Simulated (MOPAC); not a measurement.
**PM6-D3 run of C2H3FI2 (SMILES FC(I)CI)**

Aim: the adiabatic ionisation energy of C2H3FI2 at PM6-D3, from 2 runs. 

The calculation is run with MOPAC 23.2.5.

## Step 1: The structure to begin with

C2H3FI2 has 8 atoms, charge 0, and is taken as a singlet. As SMILES, `FC(I)CI`. All atoms were displaced at random from a relaxed shape. The run starts from this shape.

Bond lengths: F1–C2 1.369 Å, C2–I3 2.129 Å, C2–C4 1.503 Å, C4–I5 2.136 Å, C2–H6 1.104 Å, C4–H7 1.087 Å, C4–H8 1.109 Å. Some angles: F1–C2–I3 109.1°, F1–C2–C4 107.7°, I3–C2–C4 113.9°, C2–C4–I5 111.5°, F1–C2–H6 107.1°, I3–C2–H6 106.5°, C4–C2–H6 112.4°, C2–C4–H7 110.5°, C2–C4–H8 111.2°, I5–C4–H7 105.5°.

## Step 2: A structure relaxation at PM6-D3

Contents of mol.mop:

```
pm6-d3 mullik gnorm=0.02 bonds disp cycles=300 threads=1 aux(precision=6)
C2H3FI2

F     -1.521601 +1    -0.726471 +1     0.806405 +1
C     -0.732542 +1     0.192097 +1     0.167606 +1
I     -0.553709 +1     1.926053 +1     1.389587 +1
C      0.579582 +1    -0.471592 +1    -0.142739 +1
I      1.746641 +1     0.695954 +1    -1.498061 +1
H     -1.271519 +1     0.505279 +1    -0.743167 +1
H      0.417107 +1    -1.422088 +1    -0.644624 +1
H      1.188007 +1    -0.607520 +1     0.774492 +1
```

Command:

```sh
$ mopac mol.mop
```

mol.out, shortened:

```text
MOPAC v23.2.5
PM6-D3 CALCULATION RESULTS
[...]
 *  GNORM      - EXIT WHEN GRADIENT NORM DROPS BELOW 0.020
[...]
           Empirical Formula: C2 H3 F I2  =     8 atoms
      MOLECULAR POINT GROUP   :   C1
[...]
 CYCLE:     1 TIME:   0.012 TIME LEFT:  2.00D  GRAD.:    36.231 HEAT: -25.75385
[...]
 CYCLE:    42 TIME:   0.004 TIME LEFT:  2.00D  GRAD.:     0.021 HEAT: -27.01432
[...]
     SCF FIELD WAS ACHIEVED
[...]
                              SUM =        -27.01432 KCAL/MOL = FINAL HEAT OF FORMATION
          TOTAL ENERGY            =      -1254.24580 EV
          ELECTRONIC ENERGY       =      -3360.71651 EV
          CORE-CORE REPULSION     =       2106.47071 EV
          COSMO AREA              =        147.03 SQUARE ANGSTROMS
          COSMO VOLUME            =        145.78 CUBIC ANGSTROMS
          GRADIENT NORM           =          0.02096          =       0.00741 PER ATOM
          IONIZATION POTENTIAL    =          9.859453 EV
          HOMO LUMO ENERGIES (EV) =         -9.859 -1.569
          NO. OF FILLED LEVELS    =         16
          MOLECULAR WEIGHT        =        299.8531         POINT GROUP:  C1
[...]
                             CARTESIAN COORDINATES
   1    F       -1.527593900    -0.691047646     0.786887754
   2    C       -0.727912894     0.190444898     0.129196824
   3    I       -0.585847641     1.931854667     1.442945583
   4    C        0.604892334    -0.453933675    -0.129259430
   5    I        1.762251286     0.670900729    -1.541223748
   6    H       -1.267557295     0.522150435    -0.786420702
   7    H        0.488043643    -1.471957343    -0.554873219
   8    H        1.221237996    -0.567549520     0.784382983
           Empirical Formula: C2 H3 F I2  =     8 atoms
      MOLECULAR POINT GROUP   :   C1
[...]
              NET ATOMIC CHARGES AND DIPOLE CONTRIBUTIONS
  ATOM NO.   TYPE          CHARGE      No. of ELECS.   s-Pop       p-Pop       d-Pop
    1          F          -0.157498        7.1575     1.97212     5.18537
    2          C           0.094228        3.9058     1.13768     2.76809
    3          I          -0.105918        7.1059     1.98418     5.11713     0.00461
    4          C          -0.391955        4.3920     1.10056     3.29140
    5          I          -0.035884        7.0359     1.98180     5.04908     0.00500
    6          H           0.176549        0.8235     0.82345
    7          H           0.205990        0.7940     0.79401
    8          H           0.214487        0.7855     0.78551
 DIPOLE           X         Y         Z       TOTAL
 POINT-CHG.     0.348    -1.233    -1.170     1.735
 HYBRID         0.254     0.440     0.134     0.525
 SUM            0.602    -0.793    -1.036     1.437
[...]
 * JOB ENDED NORMALLY *
[...]
```

Run time: 0.24 s. Hardware: 1 thread of Arm Neoverse V2, shared host.

The path in brief:

```csv
step,energy from the first frame kept (eV),largest force (eV/Å)
0,0.0000,0.8607
2,-0.0403,0.2385
4,-0.0482,0.3935
6,-0.0524,0.0813
8,-0.0534,0.0477
10,-0.0536,0.0214
12,-0.0537,0.0216
14,-0.0538,0.0177
16,-0.0541,0.0364
18,-0.0542,0.0271
20,-0.0544,0.0156
22,-0.0545,0.0106
24,-0.0542,0.0292
26,-0.0546,0.0074
28,-0.0547,0.0053
30,-0.0547,0.0013
32,-0.0547,0.0009
34,-0.0547,0.0008
36,-0.0547,0.0008
38,-0.0547,0.0007
40,-0.0547,0.0007
41,-0.0547,0.0007
```

After the run. Bond lengths: F1–C2 1.360 Å, C2–I3 2.186 Å, C2–C4 1.503 Å, C4–I5 2.144 Å, C2–H6 1.113 Å, C4–H7 1.110 Å, C4–H8 1.108 Å. Some angles: F1–C2–I3 105.3°, F1–C2–C4 109.1°, I3–C2–C4 112.8°, C2–C4–I5 111.5°, F1–C2–H6 107.8°, I3–C2–H6 106.8°, C4–C2–H6 114.6°, C2–C4–H7 111.5°, C2–C4–H8 113.3°, I5–C4–H7 106.6°.

## Step 3: The doublet cation: a geometry optimisation at PM6-D3

Contents of calc.mop:

```
PM6-D3 UHF DISP CYCLES=300 CHARGE=1 GNORM=0.05 DOUBLET AUX(PRECISION=6) T=10M THREADS=1
optimise of C2H3FI2

F -1.527594 1 -0.691048 1 0.786888 1
C -0.727913 1 0.190445 1 0.129197 1
I -0.585848 1 1.931855 1 1.442946 1
C 0.604892 1 -0.453934 1 -0.129259 1
I 1.762251 1 0.670901 1 -1.541224 1
H -1.267557 1 0.522150 1 -0.786421 1
H 0.488044 1 -1.471957 1 -0.554873 1
H 1.221238 1 -0.567550 1 0.784383 1
```

Command:

```sh
$ mopac calc.mop
```

calc.out:

```text
MOPAC v23.2.5
PM6-D3 CALCULATION RESULTS

 *  PM6-D3     - CORRECT DISPERSION USING D3 METHOD
 *  DOUBLET    - SPIN STATE DEFINED AS A DOUBLET
 *  UHF        - UNRESTRICTED HARTREE-FOCK CALCULATION
 *
 *
 *
 *                 CHARGE ON SYSTEM = +1
 *
 *
 *
 *  THREADS=1  - MULTI-THREADING NOT USED
 *  CYCLES=    - DO A MAXIMUM OF 300 STEPS
 *  GNORM      - EXIT WHEN GRADIENT NORM DROPS BELOW 0.050
 *  AUX        - OUTPUT AUXILIARY INFORMATION
 *  DISP       - PRINT DISPERSION AND HYDROGEN BOND ENERGIES
PM6-D3 UHF DISP CYCLES=300 CHARGE=1 GNORM=0.05 DOUBLET AUX(PRECISION=6) T=10M THREADS=1
 optimise of C2H3FI2

   ATOM   CHEMICAL          X               Y               Z
  NUMBER   SYMBOL      (ANGSTROMS)     (ANGSTROMS)     (ANGSTROMS)

     1       F         -1.52759400  *  -0.69104800  *   0.78688800  *
     2       C         -0.72791300  *   0.19044500  *   0.12919700  *
     3       I         -0.58584800  *   1.93185500  *   1.44294600  *
     4       C          0.60489200  *  -0.45393400  *  -0.12925900  *
     5       I          1.76225100  *   0.67090100  *  -1.54122400  *
     6       H         -1.26755700  *   0.52215000  *  -0.78642100  *
     7       H          0.48804400  *  -1.47195700  *  -0.55487300  *
     8       H          1.22123800  *  -0.56755000  *   0.78438300  *

          CARTESIAN COORDINATES

    NO.       ATOM           X           Y           Z

     1         F         -1.5276     -0.6910      0.7869
     2         C         -0.7279      0.1904      0.1292
     3         I         -0.5858      1.9319      1.4429
     4         C          0.6049     -0.4539     -0.1293
     5         I          1.7623      0.6709     -1.5412
     6         H         -1.2676      0.5222     -0.7864
     7         H          0.4880     -1.4720     -0.5549
     8         H          1.2212     -0.5675      0.7844

           Empirical Formula: C2 H3 F I2  =     8 atoms

      MOLECULAR POINT GROUP   :   C1

 DOUBLET STATE CALCULATION

          UHF CALCULATION, NO. OF ALPHA ELECTRONS =   16
                           NO. OF BETA  ELECTRONS =   15

          Geometry optimization using EF

          DIAGONAL MATRIX USED AS START HESSIAN

 CYCLE:     1 TIME:   0.020 TIME LEFT: 10.00M  GRAD.:    28.355 HEAT:  196.3337
 CYCLE:     2 TIME:   0.008 TIME LEFT: 10.00M  GRAD.:    42.128 HEAT:  196.0194
 CYCLE:     3 TIME:   0.012 TIME LEFT: 10.00M  GRAD.:    29.197 HEAT:  195.3364
 CYCLE:     4 TIME:   0.004 TIME LEFT: 10.00M  GRAD.:    30.207 HEAT:  194.8030
 CYCLE:     5 TIME:   0.012 TIME LEFT: 10.00M  GRAD.:    28.985 HEAT:  193.6629
 CYCLE:     6 TIME:   0.004 TIME LEFT: 10.00M  GRAD.:    31.870 HEAT:  191.7638
 CYCLE:     7 TIME:   0.008 TIME LEFT: 10.00M  GRAD.:    41.748 HEAT:  189.0761
 CYCLE:     8 TIME:   0.004 TIME LEFT: 10.00M  GRAD.:    59.350 HEAT:  181.3159
 CYCLE:     9 TIME:   0.008 TIME LEFT: 10.00M  GRAD.:    52.969 HEAT:  176.0102
 CYCLE:    10 TIME:   0.016 TIME LEFT: 10.00M  GRAD.:    95.490 HEAT:  175.5780
 CYCLE:    11 TIME:   0.004 TIME LEFT: 10.00M  GRAD.:    33.474 HEAT:  171.5532
 CYCLE:    12 TIME:   0.012 TIME LEFT: 10.00M  GRAD.:    31.969 HEAT:  170.8492
 CYCLE:    13 TIME:   0.008 TIME LEFT: 10.00M  GRAD.:    19.054 HEAT:  169.9958
 CYCLE:    14 TIME:   0.004 TIME LEFT: 10.00M  GRAD.:    22.760 HEAT:  169.0975
 CYCLE:    15 TIME:   0.008 TIME LEFT: 10.00M  GRAD.:    16.853 HEAT:  168.0559
 CYCLE:    16 TIME:   0.004 TIME LEFT: 10.00M  GRAD.:    15.411 HEAT:  167.2359
 CYCLE:    17 TIME:   0.008 TIME LEFT: 10.00M  GRAD.:    23.697 HEAT:  167.1895
 CYCLE:    18 TIME:   0.004 TIME LEFT: 10.00M  GRAD.:    12.990 HEAT:  166.8229
 CYCLE:    19 TIME:   0.004 TIME LEFT: 10.00M  GRAD.:    11.882 HEAT:  166.6454
 CYCLE:    20 TIME:   0.008 TIME LEFT: 10.00M  GRAD.:    25.191 HEAT:  166.0130
 CYCLE:    21 TIME:   0.004 TIME LEFT: 10.00M  GRAD.:    18.667 HEAT:  165.5889
 CYCLE:    22 TIME:   0.008 TIME LEFT: 10.00M  GRAD.:     8.071 HEAT:  165.0493
 CYCLE:    23 TIME:   0.004 TIME LEFT: 10.00M  GRAD.:     9.214 HEAT:  164.8930
 CYCLE:    24 TIME:   0.004 TIME LEFT: 10.00M  GRAD.:     6.124 HEAT:  164.8136
 CYCLE:    25 TIME:   0.004 TIME LEFT: 10.00M  GRAD.:     2.755 HEAT:  164.7773
 CYCLE:    26 TIME:   0.004 TIME LEFT: 10.00M  GRAD.:     3.396 HEAT:  164.7569
 CYCLE:    27 TIME:   0.008 TIME LEFT: 10.00M  GRAD.:     3.337 HEAT:  164.7343
 CYCLE:    28 TIME:   0.004 TIME LEFT: 10.00M  GRAD.:     2.952 HEAT:  164.7247
 CYCLE:    29 TIME:   0.004 TIME LEFT: 10.00M  GRAD.:     2.011 HEAT:  164.7194
 CYCLE:    30 TIME:   0.004 TIME LEFT: 10.00M  GRAD.:     0.957 HEAT:  164.7167
 CYCLE:    31 TIME:   0.004 TIME LEFT: 10.00M  GRAD.:     0.733 HEAT:  164.7156
 CYCLE:    32 TIME:   0.004 TIME LEFT: 10.00M  GRAD.:     0.332 HEAT:  164.7150
 CYCLE:    33 TIME:   0.004 TIME LEFT: 10.00M  GRAD.:     0.250 HEAT:  164.7147
 CYCLE:    34 TIME:   0.012 TIME LEFT: 10.00M  GRAD.:     1.178 HEAT:  164.7199
 CYCLE:    35 TIME:   0.004 TIME LEFT: 10.00M  GRAD.:     0.415 HEAT:  164.7145
 CYCLE:    36 TIME:   0.004 TIME LEFT: 10.00M  GRAD.:     0.256 HEAT:  164.7144
 CYCLE:    37 TIME:   0.008 TIME LEFT: 10.00M  GRAD.:     0.488 HEAT:  164.7145
 CYCLE:    38 TIME:   0.004 TIME LEFT: 10.00M  GRAD.:     0.125 HEAT:  164.7143
 CYCLE:    39 TIME:   0.004 TIME LEFT: 10.00M  GRAD.:     0.119 HEAT:  164.7143
 CYCLE:    40 TIME:   0.004 TIME LEFT: 10.00M  GRAD.:     0.125 HEAT:  164.7144
 CYCLE:    41 TIME:   0.004 TIME LEFT: 10.00M  GRAD.:     0.044 HEAT:  164.7144

     GRADIENT =  0.04442 IS LESS THAN CUTOFF =  0.05000

 -------------------------------------------------------------------------------
 PM6-D3 UHF DISP CYCLES=300 CHARGE=1 GNORM=0.05 DOUBLET AUX(PRECISION=6) T=10M THREADS=1
 optimise of C2H3FI2

     GEOMETRY OPTIMISED USING EIGENVECTOR FOLLOWING (EF).
     SCF FIELD WAS ACHIEVED

                              PM6-D3 CALCULATION

          FINAL HEAT OF FORMATION =        164.71437 KCAL/MOL =     689.16493 KJ/MOL

          TOTAL ENERGY            =     -28732.56600 KCAL/MOL = ELECTRONIC ENERGY + CORE-CORE REPULSION
          ENERGY OF ATOMS         =      28899.25561 KCAL/MOL
                              SUM =        166.68962 KCAL/MOL
          DISPERSION ENERGY       =         -1.97524 KCAL/MOL
                              SUM =        164.71437 KCAL/MOL = FINAL HEAT OF FORMATION

          TOTAL ENERGY            =      -1245.96199 EV
          ELECTRONIC ENERGY       =      -3405.74868 EV
          CORE-CORE REPULSION     =       2159.78669 EV
          COSMO AREA              =        138.13 SQUARE ANGSTROMS
          COSMO VOLUME            =        135.91 CUBIC ANGSTROMS

          GRADIENT NORM           =          0.04442          =       0.01571 PER ATOM
          IONIZATION POTENTIAL    =         14.269721 EV
          ALPHA SOMO LUMO (EV)    =        -15.070 -7.279
          BETA  SOMO LUMO (EV)    =        -14.270 -7.281
          NO. OF ALPHA ELECTRONS  =         16
          NO. OF BETA  ELECTRONS  =         15
          MOLECULAR WEIGHT        =        299.8531         POINT GROUP:  C1

          MOLECULAR DIMENSIONS (Angstroms)

            Atom       Atom       Distance
            I     5    F     1     4.01907
            I     3    H     7     3.91616
            H     6    H     8     2.83997

          SCF CALCULATIONS        =         46

          WALL-CLOCK TIME         =      0.270 SECONDS
          COMPUTATION TIME        =      0.216 SECONDS

   ATOM   CHEMICAL          X               Y               Z
  NUMBER   SYMBOL      (ANGSTROMS)     (ANGSTROMS)     (ANGSTROMS)

     1       F         -1.35369729  *  -0.79065274  *   1.21209922  *
     2       C         -0.92761399  *  -0.14202288  *   0.12849311  *
     3       I         -0.24219386  *   1.93539383  *   0.78404768  *
     4       C          0.34149397  *  -0.72115025  *  -0.43027838  *
     5       I          1.59571568  *   0.99219010  *  -0.85559242  *
     6       H         -1.76991159  *   0.04785805  *  -0.57692949  *
     7       H          0.17468672  *  -1.31720589  *  -1.35705828  *
     8       H          0.89317258  *  -1.39028697  *   0.27258002  *

                             CARTESIAN COORDINATES

   1    F       -1.353697287    -0.790652741     1.212099221
   2    C       -0.927613986    -0.142022878     0.128493108
   3    I       -0.242193855     1.935393832     0.784047680
   4    C        0.341493972    -0.721150248    -0.430278380
   5    I        1.595715681     0.992190102    -0.855592420
   6    H       -1.769911590     0.047858055    -0.576929491
   7    H        0.174686719    -1.317205893    -1.357058284
   8    H        0.893172580    -1.390286973     0.272580021

           Empirical Formula: C2 H3 F I2  =     8 atoms

      MOLECULAR POINT GROUP   :   C1

          ALPHA EIGENVALUES
 -47.51380 -33.48513 -28.42426 -27.75967 -26.24424 -23.16436 -22.43039 -22.09118
 -20.31242 -19.35542 -18.78080 -18.17950 -17.10160 -16.60578 -15.33621 -15.07010
  -7.27943  -6.22806  -2.59956  -2.28774  -0.73169  -0.26599   0.27206  96.61043
  97.28117  98.09248  98.98321  99.27350 100.52520 100.93358 101.39145 101.82702
 102.68651

           BETA EIGENVALUES
 -47.55482 -33.28299 -27.40634 -25.09695 -23.78177 -23.09542 -22.35472 -21.87580
 -20.15509 -19.13123 -18.31867 -16.60141 -16.45228 -16.06286 -14.26972  -7.28139
  -7.19690  -6.31902  -2.73262  -2.39812  -0.78303  -0.32504   0.24976  97.67319
  98.02047  99.08086  99.44423  99.67035 101.56332 101.61495 102.52712 103.28017
 103.72668

              NET ATOMIC CHARGES AND DIPOLE CONTRIBUTIONS

  ATOM NO.   TYPE          CHARGE      No. of ELECS.   s-Pop       p-Pop       d-Pop
    1          F          -0.069001        7.0690     1.97115     5.09786
    2          C           0.168344        3.8317     1.16534     2.66631
    3          I           0.245761        6.7542     1.95889     4.78762     0.00773
    4          C          -0.369209        4.3692     1.11593     3.25328
    5          I           0.329155        6.6708     1.95099     4.71118     0.00868
    6          H           0.207009        0.7930     0.79299
    7          H           0.240312        0.7597     0.75969
    8          H           0.247629        0.7524     0.75237
 DIPOLE           X         Y         Z       TOTAL
 POINT-CHG.    -1.381    -3.349    -1.916     4.098
 HYBRID         0.621     0.899     0.256     1.122
 SUM           -0.760    -2.450    -1.661     3.056

          ATOMIC ORBITAL ELECTRON POPULATIONS

     Atom    s        px        py        pz      x^2-y^2     xz        z^2       yz        xy
    1  F   1.97115   1.89520   1.76575   1.43690
    2  C   1.16534   0.99905   0.75369   0.91358
    3  I   1.95889   1.56803   1.43971   1.77988   0.00200   0.00152   0.00101   0.00159   0.00160
    4  C   1.11593   0.99146   1.03750   1.22432
    5  I   1.95099   1.62300   1.27520   1.81298   0.00139   0.00178   0.00126   0.00123   0.00302
    6  H   0.79299
    7  H   0.75969
    8  H   0.75237

                    (SZ)    =    0.500000
                    (S**2)  =    0.884070

          ATOMIC ORBITAL SPIN POPULATIONS

    Atom   Total    s     px     py     pz   x^2-y^2  xz     z^2    yz     xy
         Atomic
    1  F -0.0172 -0.000 -0.003 -0.017  0.002
    2  C -0.2668 -0.009 -0.029 -0.175 -0.053
    3  I  0.8420  0.030  0.383  0.235  0.194 -0.000 -0.000 -0.000 -0.000 -0.000
    4  C -0.1539 -0.009 -0.041 -0.090 -0.014
    5  I  0.5933  0.032  0.172  0.218  0.171 -0.000 -0.000 -0.000  0.000 -0.000
    6  H  0.0000  0.000
    7  H -0.0024 -0.002
    8  H  0.0049  0.005

 *                    *
 * JOB ENDED NORMALLY *
 *                    *

 TOTAL JOB TIME:             0.27 SECONDS

 == MOPAC DONE ==
```

It took 0.3 s on 1 thread of Arm Neoverse V2, shared host.

Step by step:

| step | energy from the first frame kept (eV) | largest force (eV/Å) |
| --- | --- | --- |
| 0 | 0.0000 | 0.6752 |
| 2 | -0.0432 | 0.9411 |
| 4 | -0.1158 | 0.6296 |
| 6 | -0.3147 | 1.0915 |
| 8 | -0.8813 | 1.3077 |
| 10 | -1.0746 | 0.8561 |
| 12 | -1.1421 | 0.4878 |
| 14 | -1.2262 | 0.3318 |
| 16 | -1.2638 | 0.6486 |
| 18 | -1.2874 | 0.2829 |
| 20 | -1.3332 | 0.4446 |
| 22 | -1.3634 | 0.2510 |
| 24 | -1.3684 | 0.0677 |
| 26 | -1.3703 | 0.0885 |
| 28 | -1.3709 | 0.0486 |
| 30 | -1.3711 | 0.0205 |
| 32 | -1.3711 | 0.0067 |
| 34 | -1.3711 | 0.0099 |
| 36 | -1.3711 | 0.0136 |
| 38 | -1.3711 | 0.0029 |
| 40 | -1.3711 | 0.0010 |

After the run. Bond lengths: F1–C2 1.333 Å, C2–I3 2.284 Å, C2–C4 1.503 Å, I3–I5 2.637 Å, C4–I5 2.166 Å, C2–H6 1.115 Å, C4–H7 1.114 Å, C4–H8 1.116 Å. Some angles: F1–C2–I3 107.8°, F1–C2–C4 112.6°, I3–C2–C4 101.8°, C2–I3–I5 72.9°, C2–C4–I5 104.9°, I3–I5–C4 76.0°, F1–C2–H6 110.8°, I3–C2–H6 104.7°, C4–C2–H6 117.9°, C2–C4–H7 112.9°.

## Step 4: What came out

Level: PM6-D3.

```
                                                               quantity           value
                                 run 1, PM6-D3: total energy at the end    -46.09268 Eh
                                           run 1, PM6-D3: dipole moment          1.44 D
                                             run 1, PM6-D3: HOMO energy        -9.86 eV
                                             run 1, PM6-D3: LUMO energy        -1.57 eV
                                           run 1, PM6-D3: HOMO–LUMO gap         8.29 eV
                                       run 1, PM6-D3: dispersion energy   -11.19 kJ/mol
                                       run 1, PM6-D3: heat of formation  -27.0 kcal/mol
                                doublet cation: total energy at the end    -45.78826 Eh
                             doublet cation: HOMO energy (over α and β)       -14.27 eV
                             doublet cation: LUMO energy (over α and β)        -7.28 eV
                                      doublet cation: dispersion energy    -8.26 kJ/mol
                                      doublet cation: heat of formation  164.7 kcal/mol
                                                   doublet cation: ⟨S²⟩           0.884
adiabatic ionisation energy (to the doublet cation, no zero-point term)        8.314 eV
```

The adiabatic ionisation energy (to the doublet cation, no zero-point term) is 8.31 eV (802 kJ/mol). The optimisation (run 1, PM6-D3) took 41 steps and changed the energy by -0.055 eV. ⟨S²⟩ (doublet cation) is 0.88 where a pure doublet has 0.75: the reference is spin-contaminated. The optimisation (doublet cation) took 40 steps and changed the energy by -1.371 eV. Bonds broke or formed on the way.
